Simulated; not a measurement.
# Sn3GeO: one candidate of a structure search, part 3 of 3

Where does this trial cell of Sn3GeO go when cell and atoms are let free?

DFT PBE, scalar-relativistic, plane waves, PAW.

### 4 Relaxation on the finer mesh

The end of the coarse run is made exact in the group found at a tolerance of 0.06 Å and reduced to its primitive cell.

input.yaml reads:

```yaml
crystal:
  lattice:
    - [4.8648364072, 0.0, 0.0]
    - [0.0, 4.8648364072, 0.0]
    - [0.0, 0.0, 4.8648364072]
  atoms:
    - { symbol: Sn, position: [0.5, 0.0, 0.0] }
    - { symbol: Sn, position: [0.0, 0.5, 0.0] }
    - { symbol: Sn, position: [0.0, 0.0, 0.5] }
    - { symbol: Ge, position: [0.5, 0.5, 0.5] }
    - { symbol: O, position: [0.0, 0.0, 0.0] }
basis:
  ecutwfc: 420
kpoints:
  mp_grid: { grid: [8, 8, 8] }
hamiltonian:
  xc: pbe
scf:
  occupations: { method: gaussian, width: 0.1 }
output:
  forces: true
  stress: true
  eigenvalues: true
relax:
  adjacent_minimum: "off"
  f_tol: 0.01
  max_steps: 80
  cell: { stress_tol: 0.05 }
```

Run with:

```
$ dft run input.yaml --threads 1 --pin off --max-ram 2560MiB --backend cpu --events-out ev --progress --plain --runs-dir out
```

Log:

```text
Warning: RAYON_NUM_THREADS=1 ignored (pool sized by the plan → 1); use --threads N
Engine: dft, x86_64-unknown-linux-gnu
Pseudopotentials: kind: paw
Pseudopotential: Sn, paw, valence charge 14, recommended cutoff 420 eV (normal), Sn.paw
Pseudopotential: Ge, paw, valence charge 14, recommended cutoff 420 eV (normal), Ge.paw
Pseudopotential: O, paw, valence charge 6, recommended cutoff 420 eV (normal), O.paw
Functional definition: PBE
  parameter kappa = 0.804
  parameter beta = 0.06672455060314922
  exchange = pbe_x(kappa = kappa, mu = beta*pi^2/3)
  correlation = pbe_c(beta = beta)
Crystal: 5 atoms, lattice volume = 115.134 Å³
Basis set: ecut = 420 eV, 2301 PW (Γ), exchange–correlation on 72×72×72 points (8 copies of the dense FFT grid, shifted against one another)
Bands: 38, of which v1, the nominal top of the filled ones, is band 31 counted from 1 (30 counted from 0)
Symmetry: 48 space group operations
Space group: Pm-3m (ITA 221), of the structure as read, at distance tolerance 4.9e-5 Å
k-points: 35 of 512
Non-local potential: Sn, projectors of the file, l = 0: 2, l = 1: 2, l = 2: 2, l = 3: 2
Non-local potential: Ge, projectors of the file, l = 0: 2, l = 1: 2, l = 2: 3, l = 3: 1
Non-local potential: O, projectors of the file, l = 0: 2, l = 1: 2, l = 2: 1
PAW form: soft (Blöchl's): semilocal exchange-correlation on the pseudo side does not see the compensation charge
PAW one-centre angular grid: Sn, 590 points (default); XC on 64 Gauss nodes
PAW one-centre angular grid: Ge, 590 points (default); XC on 64 Gauss nodes
PAW one-centre angular grid: O, 110 points (default); XC on 64 Gauss nodes
Initial density: superposition of atomic densities (neutral atoms: chi_scale 0, normalization atom), corrected by the library's trained network
Initial wavefunctions: pseudopotential atomic-orbital guess
Functional: x = pbe(κ = 0.804, μ = 0.2195149727645171), c = pbe(β = 0.06672455060314922)
SCF iter   1: F=—  HF=-22933.319468 eV  |F-HF|=—  |Δ(HF+E_count)|=         —  Δρ=5.39e-3  dr2=4.72e-2  ethr=1.77e-3  ⟨swp⟩=6.7  Hψ=5523  notcnv=0  defer=1
preconditioner: auto → Kerker (q_TF=auto, 2.461 Å⁻¹)  [metal: Δε(μ)=0.040 eV  Ē_g=19.136 eV  σ=0.100 eV  W_gap=0.22  n_scr=26 (ndim 8)  ℏωp=27.2 eV  f_vac=0.000  D(μ)=1.79/eV (n_scr^D=6)]
SCF iter   2: F=—  HF=-22933.311156 eV  |F-HF|=—  |Δ(HF+E_count)|=   8.31e-3  Δρ=2.45e-3  dr2=1.21e-2  ethr=7.61e-5  ⟨swp⟩=1.3  Hψ=1627  notcnv=0  defer=1
SCF iter   3: F=—  HF=-22933.309387 eV  |F-HF|=—  |Δ(HF+E_count)|=   1.77e-3  Δρ=6.97e-4  dr2=8.08e-4  ethr=1.95e-5  ⟨swp⟩=2.1  Hψ=1581  notcnv=0  defer=1
SCF iter   4: F=—  HF=-22933.309152 eV  |F-HF|=—  |Δ(HF+E_count)|=   2.36e-4  Δρ=3.03e-4  dr2=1.72e-4  ethr=1.30e-6  ⟨swp⟩=2.0  Hψ=2314  notcnv=0  defer=1
SCF iter   5: F=—  HF=-22933.309093 eV  |F-HF|=—  |Δ(HF+E_count)|=   5.82e-5  Δρ=1.01e-4  dr2=1.59e-5  ethr=2.78e-7  ⟨swp⟩=2.0  Hψ=2350  notcnv=0  defer=1
SCF iter   6: F=—  HF=-22933.309066 eV  |F-HF|=—  |Δ(HF+E_count)|=   2.72e-5  Δρ=4.65e-5  dr2=2.22e-6  ethr=2.56e-8  ⟨swp⟩=2.2  Hψ=1596  notcnv=0  defer=1
SCF iter   7: F=—  HF=-22933.309067 eV  |F-HF|=—  |Δ(HF+E_count)|=   4.94e-7  Δρ=1.04e-5  dr2=1.10e-7  ethr=3.59e-9  ⟨swp⟩=2.0  Hψ=2353  notcnv=0  defer=1
SCF iter   8: F=-22933.309067 eV  HF=-22933.309067 eV  |F-HF|=1.71e-8  |Δ(HF+E_count)|=   1.07e-8  Δρ=3.45e-6  dr2=1.41e-8  ethr=1.61e-10  ⟨swp⟩=9.0  Hψ=5155  notcnv=0
SCF 1 converged in 8 iterations: F = -22933.309067 eV  dr2 = 1.41e-8
relax step   1: F+E_penalty+E_count = -22933.30906668 eV  Δ(F+E_penalty+E_count) = +0.000e0 eV  max|allowed force component| = 5.848e-29 eV/Å  Δτ_max = 0.0000 Å  P = -0.357 GPa  Ω = 115.134 Å³  (8 SCF iters, dr2 threshold 1.00e-7 eV, accepted)
Crystal: 5 atoms, lattice volume = 114.111 Å³
Basis set: ecut = 420 eV, 2205 PW (Γ), exchange–correlation on 72×72×72 points (8 copies of the dense FFT grid, shifted against one another)
Initial density: handed on by an earlier stage of this run
Initial wavefunctions: those handed on with the density
iter 1 solved again at ethr=6.39e-7 eV; its pass at ethr=3.10e-3 eV (dr2=3.96e-4 eV) is discarded
SCF iter   1: F=—  HF=-22933.310654 eV  |F-HF|=—  |Δ(HF+E_count)|=         —  Δρ=2.77e-4  dr2=3.76e-4  ethr=6.39e-7  ⟨swp⟩=2.9  Hψ=6466  notcnv=0
preconditioner: auto → Kerker (q_TF=auto, 2.465 Å⁻¹)  [metal: Δε(μ)=0.039 eV  Ē_g=19.171 eV  σ=0.100 eV  W_gap=0.21  n_scr=26 (ndim 8)  ℏωp=27.4 eV  f_vac=0.000  D(μ)=1.77/eV (n_scr^D=6)]
SCF iter   2: F=—  HF=-22933.310614 eV  |F-HF|=—  |Δ(HF+E_count)|=   3.93e-5  Δρ=1.97e-4  dr2=2.06e-4  ethr=6.06e-7  ⟨swp⟩=1.0  Hψ=1330  notcnv=0
SCF iter   3: F=—  HF=-22933.310542 eV  |F-HF|=—  |Δ(HF+E_count)|=   7.28e-5  Δρ=5.73e-5  dr2=1.60e-5  ethr=3.32e-7  ⟨swp⟩=1.9  Hψ=1415  notcnv=0
SCF iter   4: F=—  HF=-22933.310538 eV  |F-HF|=—  |Δ(HF+E_count)|=   3.32e-6  Δρ=1.95e-5  dr2=5.08e-7  ethr=2.58e-8  ⟨swp⟩=2.0  Hψ=2416  notcnv=0
iter 5 did not close the SCF: its close was put off for the readings that it lacked (scf_convergence_deferred on its scf_iter line)
SCF iter   5: F=-22933.310538 eV  HF=-22933.310538 eV  |F-HF|=3.22e-8  |Δ(HF+E_count)|=   2.90e-7  Δρ=6.92e-6  dr2=1.00e-7  ethr=8.19e-10  ⟨swp⟩=2.0  Hψ=2394  notcnv=0
SCF iter   6: F=-22933.310538 eV  HF=-22933.310538 eV  |F-HF|=5.67e-9  |Δ(HF+E_count)|=   1.12e-8  Δρ=2.94e-6  dr2=1.58e-8  ethr=1.62e-10  ⟨swp⟩=2.5  Hψ=4413  notcnv=0
SCF 2 converged in 6 iterations: F = -22933.310538 eV  dr2 = 1.58e-8
relax step   2: F+E_penalty+E_count = -22933.31053804 eV  Δ(F+E_penalty+E_count) = -1.471e-3 eV  max|allowed force component| = 6.653e-30 eV/Å  Δτ_max = 0.0000 Å  P = +0.167 GPa  Ω = 114.111 Å³  energy of the carried Pulay correction = +8.532e-4 eV  (6 SCF iters, dr2 threshold 3.19e-7 eV, accepted)
Crystal: 5 atoms, lattice volume = 114.436 Å³
iter 1 solved again at ethr=6.39e-8 eV; its pass at ethr=3.10e-3 eV (dr2=3.96e-5 eV) is discarded
SCF iter   1: F=—  HF=-22933.310468 eV  |F-HF|=—  |Δ(HF+E_count)|=         —  Δρ=8.77e-5  dr2=3.81e-5  ethr=6.39e-8  ⟨swp⟩=2.9  Hψ=6361  notcnv=0
preconditioner: auto → Kerker (q_TF=auto, 2.463 Å⁻¹)  [metal: Δε(μ)=0.044 eV  Ē_g=19.164 eV  σ=0.100 eV  W_gap=0.24  n_scr=26 (ndim 8)  ℏωp=27.3 eV  f_vac=0.000  D(μ)=1.76/eV (n_scr^D=6)]
SCF iter   2: F=—  HF=-22933.310439 eV  |F-HF|=—  |Δ(HF+E_count)|=   2.86e-5  Δρ=6.27e-5  dr2=2.08e-5  ethr=6.15e-8  ⟨swp⟩=1.0  Hψ=1330  notcnv=0
SCF iter   3: F=—  HF=-22933.310434 eV  |F-HF|=—  |Δ(HF+E_count)|=   5.34e-6  Δρ=1.46e-5  dr2=2.93e-7  ethr=3.36e-8  ⟨swp⟩=2.0  Hψ=1521  notcnv=0
iter 4 did not close the SCF: its close was put off for the readings that it lacked (scf_convergence_deferred on its scf_iter line)
SCF iter   4: F=-22933.310434 eV  HF=-22933.310434 eV  |F-HF|=9.62e-8  |Δ(HF+E_count)|=   1.73e-8  Δρ=6.70e-6  dr2=5.96e-8  ethr=4.73e-10  ⟨swp⟩=2.0  Hψ=2422  notcnv=0
iter 5 did not close the SCF: its close was put off for the readings that it lacked (scf_convergence_deferred on its scf_iter line)
SCF iter   5: F=-22933.310434 eV  HF=-22933.310434 eV  |F-HF|=3.38e-9  |Δ(HF+E_count)|=   3.90e-8  Δρ=2.12e-6  dr2=1.03e-8  ethr=9.61e-11  ⟨swp⟩=2.0  Hψ=2397  notcnv=0
SCF iter   6: F=-22933.310434 eV  HF=-22933.310434 eV  |F-HF|=4.51e-10  |Δ(HF+E_count)|=   1.45e-9  Δρ=8.34e-7  dr2=1.25e-9  ethr=1.66e-11  ⟨swp⟩=2.1  Hψ=4207  notcnv=0
SCF 3 converged in 6 iterations: F = -22933.310434 eV  dr2 = 1.25e-9
relax step   3: F+E_penalty+E_count = -22933.31043410 eV  Δ(F+E_penalty+E_count) = +1.039e-4 eV  max|allowed force component| = 1.720e-29 eV/Å  Δτ_max = 0.0000 Å  P = -0.001 GPa  Ω = 114.436 Å³  energy of the carried Pulay correction = +5.819e-4 eV  (6 SCF iters, dr2 threshold 6.99e-8 eV, accepted)
Initial wavefunctions: pseudopotential atomic-orbital guess (no wavefunctions were taken with the density)
iter 1 solved again at ethr=2.00e-7 eV; its pass at ethr=3.10e-3 eV (dr2=1.24e-4 eV) is discarded
SCF iter   1: F=—  HF=-22933.309873 eV  |F-HF|=—  |Δ(HF+E_count)|=         —  Δρ=2.21e-5  dr2=1.16e-7  ethr=2.00e-7  ⟨swp⟩=3.0  Hψ=8480  notcnv=0
preconditioner: auto → Kerker (q_TF=auto, 2.463 Å⁻¹)  [metal: Δε(μ)=0.044 eV  Ē_g=19.163 eV  σ=0.100 eV  W_gap=0.24  n_scr=26 (ndim 8)  ℏωp=27.3 eV  f_vac=0.000  D(μ)=1.76/eV (n_scr^D=6)]
SCF iter   2: F=—  HF=-22933.309848 eV  |F-HF|=—  |Δ(HF+E_count)|=   2.52e-5  Δρ=1.03e-5  dr2=1.99e-8  ethr=1.86e-10  ⟨swp⟩=3.1  Hψ=2616  notcnv=0
SCF iter   3: F=—  HF=-22933.309848 eV  |F-HF|=—  |Δ(HF+E_count)|=   3.25e-8  Δρ=3.83e-6  dr2=4.11e-9  ethr=3.20e-11  ⟨swp⟩=2.0  Hψ=1657  notcnv=0
SCF iter   4: F=—  HF=-22933.309848 eV  |F-HF|=—  |Δ(HF+E_count)|=   4.94e-9  Δρ=5.96e-7  dr2=2.79e-10  ethr=6.64e-12  ⟨swp⟩=2.0  Hψ=2380  notcnv=0
SCF iter   5: F=—  HF=-22933.309848 eV  |F-HF|=—  |Δ(HF+E_count)|=  5.09e-11  Δρ=1.61e-7  dr2=5.52e-11  ethr=1.00e-12  ⟨swp⟩=2.0  Hψ=1725  notcnv=0
SCF iter   6: F=-22933.309848 eV  HF=-22933.309848 eV  |F-HF|=1.09e-11  |Δ(HF+E_count)|=    0.00e0  Δρ=7.38e-8  dr2=1.20e-11  ethr=1.00e-12  ⟨swp⟩=4.9  Hψ=4141  notcnv=0
SCF 4 converged in 6 iterations: F = -22933.309848 eV  dr2 = 1.20e-11
relax step   4: F+E_penalty+E_count = -22933.30984788 eV  Δ(F+E_penalty+E_count) = +5.862e-4 eV  max|allowed force component| = 3.549e-29 eV/Å  Δτ_max = 0.0000 Å  P = -0.007 GPa  Ω = 114.436 Å³  stress off target by 7.36e-3 GPa  SCF on the basis re-selected at this cell (its energy is not comparable with the rows above)  (6 SCF iters)
basis re-selected at this cell: Δ(F+E_penalty+E_count) = +5.862e-4 eV, ΔP = -0.006 GPa vs the last step (what re-selecting the basis moved, of the pressure what is left beyond the Pulay correction that the steps carried, after the strain that the cell walked since its last selection, with what the two solves' SCF thresholds leave and, on support functions, any second-order correction that the steps lacked; it is no measure of the basis error at this ecutwfc). This SCF's stress stands 7.36e-3 GPa from its target on what of the cell is left free (relax.cell.stress_tol is 5.00e-2 GPa) and its largest allowed force component is 3.55e-29 eV/Å (relax.f_tol is 1.00e-2 eV/Å): within both
SCF converged after 6 iterations
Free energy (F): -22933.309848 eV
Harris-Foulkes:  -22933.309848 eV  (|F-HF|=1.09e-11)
Internal energy: -22933.301056 eV  (E = F + TS)
E sigma→0 (E₀):  -22933.305452 eV
Entropy (-TS):   -0.008792 eV (-1.758 meV/atom)
Fermi energy:    9.860500 eV
--- Per-component energies (eV) ---
  E_band       = -410.898617
  E_kinetic    = 838.793741
  E_local      = -5246.774398  (includes V_loc(G=0)·N_el)
  E_nonlocal   = 363.390155
  E_hartree    = 2736.386015
  E_xc         = -1297.342785
  E_vxc        = -446.169964  (∫ρ·V_xc dr)
  E_paw        = -14574.172089  (= ΣΔE_a)
  E_vpaw       = -1392.912746  (= ΣTr[D̂ρ^β])
  E_aug_tail   = 0.002623  (compensation charges beyond the density's cutoff)
  E_ewald      = -5753.584318
  E_smearing   = -0.008792  (= −TS)
  E_closure    = -0.000000  (closes the sum)
  Σ components = -22933.309848   (vs F -22933.309848, Δ=0.00e0)
--- Forces (eV/Å), atoms counted from 1 ---
  atom   1  Sn    -0.00000000     0.00000000     0.00000000
  atom   2  Sn     0.00000000     0.00000000    -0.00000000
  atom   3  Sn     0.00000000    -0.00000000     0.00000000
  atom   4  Ge     0.00000000     0.00000000     0.00000000
  atom   5  O     -0.00000000    -0.00000000    -0.00000000
  max |Σ_I F_I| component: 1.26e-29 eV/Å
--- Stress (GPa, compression-positive) ---
       -0.007356       0.000000      -0.000000
        0.000000      -0.007356       0.000000
       -0.000000       0.000000      -0.007356
  P = ⅓ Tr σ = -0.0074 GPa (-0.074 kbar)
--- Band table (eV; the first three rows and the last of 35) ---
  k-point 0: bands = ["-14.7167", "-14.7167", "-14.7167", "-14.7157", "-14.7157", "-12.1281", "-11.8280", "-11.8280", "-11.8280", "-11.7276", "-11.7276", "-11.6867", "-11.6867", "-11.6810", "-11.6810", "-11.6810", "-11.6387", "-11.6387", "-11.6387", "-11.6231", "-8.5430", "0.0024", "3.9266", "3.9266", "3.9266", "4.6913", "4.8508", "4.8508", "8.2554", "8.2554", "8.2554", "12.0277", "12.0277", "12.0277", "13.8417", "13.8417", "13.8417", "15.2572"]
  k-point 1: bands = ["-14.7167", "-14.7167", "-14.7167", "-14.7157", "-14.7156", "-12.1112", "-11.8274", "-11.8213", "-11.8213", "-11.7273", "-11.7240", "-11.6924", "-11.6866", "-11.6816", "-11.6814", "-11.6814", "-11.6461", "-11.6461", "-11.6387", "-11.6264", "-8.5572", "0.0379", "3.3374", "3.9678", "3.9678", "4.4595", "4.8901", "5.6179", "8.2705", "8.2705", "8.6272", "11.5466", "11.7462", "11.7462", "13.4761", "13.6201", "13.6201", "15.5285"]
  k-point 2: bands = ["-14.7167", "-14.7166", "-14.7166", "-14.7157", "-14.7154", "-12.0674", "-11.8258", "-11.8020", "-11.8020", "-11.7266", "-11.7140", "-11.7088", "-11.6864", "-11.6833", "-11.6833", "-11.6832", "-11.6662", "-11.6662", "-11.6387", "-11.6356", "-8.5919", "0.1331", "2.6621", "3.9892", "4.0724", "4.0724", "4.9914", "6.7764", "8.3002", "8.3002", "9.5375", "10.7370", "11.1738", "11.1738", "12.7381", "13.3997", "13.3997", "15.7824"]
  k-point 34: bands = ["-14.7168", "-14.7168", "-14.7168", "-14.7149", "-14.7149", "-11.8008", "-11.8008", "-11.8008", "-11.7609", "-11.7609", "-11.7609", "-11.7354", "-11.7035", "-11.7035", "-11.7035", "-11.6650", "-11.6650", "-11.6359", "-11.6359", "-11.6359", "-8.9041", "1.9913", "1.9913", "1.9913", "2.3058", "5.7145", "5.7145", "5.7145", "8.1863", "8.1863", "8.1863", "9.2973", "14.2940", "14.2940", "14.2940", "14.9032", "14.9032", "15.5288"]
--- Relaxed structure (3 steps of the walk, 3 accepted, 1 SCFs on fresh bases) ---
  F+E_penalty+E_count = -22933.30984788 eV   max|allowed force component| = 3.549e-29 eV/Å   (the final SCF, on the basis selected at the relaxed cell)
  cell:  # Å, volume = 114.4356 Å³
    - [4.854975362997227, 4.81874317547083e-35, 1.6049416203226965e-35]
    - [8.028626416116224e-35, 4.854975362997227, 8.024708101613482e-36]
    - [-4.81482486096809e-35, 1.6049416203226965e-35, 4.854975362997227]
  atoms:
    - { symbol: Sn, position: [0.5, 5.154790587720719e-39, 3.6083533956224957e-38] }
    - { symbol: Sn, position: [-1.072196437802362e-36, 0.5, 1.391793452725849e-37] }
    - { symbol: Sn, position: [-1.0721964377903573e-36, 3.1444222454280188e-37, 0.5] }
    - { symbol: Ge, position: [0.5, 0.5, 0.5] }
    - { symbol: O, position: [5.773365431783837e-37, 3.0928743322296266e-38, -9.278623018172335e-38] }
```

Run time: 79 s. Hardware: 1 thread of Intel Xeon at 2.50GHz (Skylake/Cascade Lake), shared host; peak memory 0.48 GiB.

Relaxation path:

| step | E - E(step 1) (eV/cell) | largest force component (eV/Å) | pressure (GPa) | volume (Å³) |
| --- | --- | --- | --- | --- |
| 1 | 0.0000 | 0.0000 | -0.36 | 115.13 |
| 2 | -0.0015 | 0.0000 | 0.17 | 114.11 |
| 3 | -0.0014 | 0.0000 | 0.00 | 114.44 |
| 4 | -0.0008 | 0.0000 | -0.01 | 114.44 |

Step 1 is the start. Step 4 repeats the geometry before it on a plane-wave basis chosen anew for that cell, so its energy need not be comparable with the rows above.

|  | before | after | change |
| --- | --- | --- | --- |
| a (Å) | 4.865 | 4.855 | -0.2 % |
| b (Å) | 4.865 | 4.855 | -0.2 % |
| c (Å) | 4.865 | 4.855 | -0.2 % |
| volume (Å³/atom) | 23.03 | 22.89 | -0.6 % |
| shortest distance (Å) | 2.432 | 2.427 | -0.2 % |
| space group (0.01 Å) | Pm-3m | Pm-3m | same |

Forces and stress were held to the start's 48 operations: a distortion of lower symmetry was not tested.

### 5 Outcome

This closing draws on all 3 parts. Changes of volume or cell count from the first structure of part 1.

| quantity | value |
| --- | --- |
| symmetry at the end (tolerance 0.05 Å) | space group Pm-3m (No. 221) |
| conventional cell | a = 4.855 Å, b = 4.855 Å, c = 4.855 Å, α = 90.00°, β = 90.00°, γ = 90.00° |
| volume | 22.89 Å³/atom |
| energy over the elements (uncorrected; H, N, O, F and Cl as molecules), grey Sn | -0.14 eV/atom |
| gap on the mesh | none (metal) |

In words: The space group Pm-3m (No. 221) is kept, and the volume per atom shrinks by 35.7 % from the first guess. It lies below the elements, which doesn't yet make it stable: competing phases were not computed in this session. No finished test with a distortion of lower symmetry is shown, so the end may be a saddle point.
